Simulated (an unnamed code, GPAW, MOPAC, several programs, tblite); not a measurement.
# What each method gives for NiOS (Janus 2H monolayer)

NiOS as a Janus 2H monolayer, relaxed with r2SCAN in the unnamed code, was computed with several methods. In-plane lattice: a = 3.414 Å, b = 3.414 Å, γ = 120.0°; thickness between the outer nuclei 1.69 Å. Ni is surrounded by 3 O at 2.14 Å and 3 S at 2.15 Å; O is surrounded by 1 S at 1.69 Å and 3 Ni at 2.14 Å; S is surrounded by 1 O at 1.69 Å and 3 Ni at 2.15 Å. The cell comes from a prototype generator: it can be a known phase or a hypothetical one. Spin polarisation is off.

```yaml
crystal:
  lattice:
    - [3.41441, 0.00000, 0.00000]
    - [-1.70721, 2.95697, 0.00000]
    - [0.00000, 0.00000, 29.09659]
  atoms:
    - { symbol: Ni, position: [0.33333, 0.66667, 0.30940] }
    - { symbol: O, position: [0.66667, 0.33333, 0.33837] }
    - { symbol: S, position: [0.66667, 0.33333, 0.28017] }
```
Periodic in the plane only; c spans the vacuum.

Gaps and times are for a single point on this cell. Times are rough, from shared hosts (Arm Neoverse V2), and each method has its own mesh and cell size. PM7 (MOPAC): levels, charges or heat of formation failed a check of plausibility, so no values are given. PM6 (MOPAC), PM7 (MOPAC), GFN1-xTB (tblite), GFN2-xTB (tblite) treat a cluster of cells at its zone centre, which samples few k points: where these miss a band edge, the gap comes out too large for that reason alone. Gaps from k meshes are read at a limited set of points (mesh, symmetry points, PBE's band edges), so each method's own least gap may be somewhat smaller. xTB and the PM methods were fitted mostly to molecules, and can miss a solid's gap by electronvolts. Minimal bases can be far off for gaps. The open d shell was run without spin, which may not be the ground state of these methods, hybrids least of all. GLLB-SC's gap includes the derivative discontinuity. d marks a direct gap, i an indirect one (no mark: not told apart), a dash a value that wasn't computed or didn't pass its checks.

| method | kind | gap (eV) | atoms computed | processor time |
| --- | --- | --- | --- | --- |
| GFN1-xTB (tblite) | tight binding | 0 | 27 | – |
| GFN2-xTB (tblite) | tight binding | 0 | 27 | – |
| PM6 (MOPAC) | semi-empirical | 6.00 | 27 | – |
| PM7 (MOPAC) | semi-empirical | – | 27 | – |
| light PBE (260 eV and a coarse mesh) | light plane-wave | 0.32 i | 3 | 3.4 s |
| PBE/single zeta (GPAW) | small basis | 0.41 i | 3 | – |
| PBE | semilocal | 0.42 i | 3 | 12 s |
| r2SCAN | semilocal | 0.30 i | 3 | 33 s |
| GLLB-SC (GPAW) | model potential | 0.11 | 3 | – |
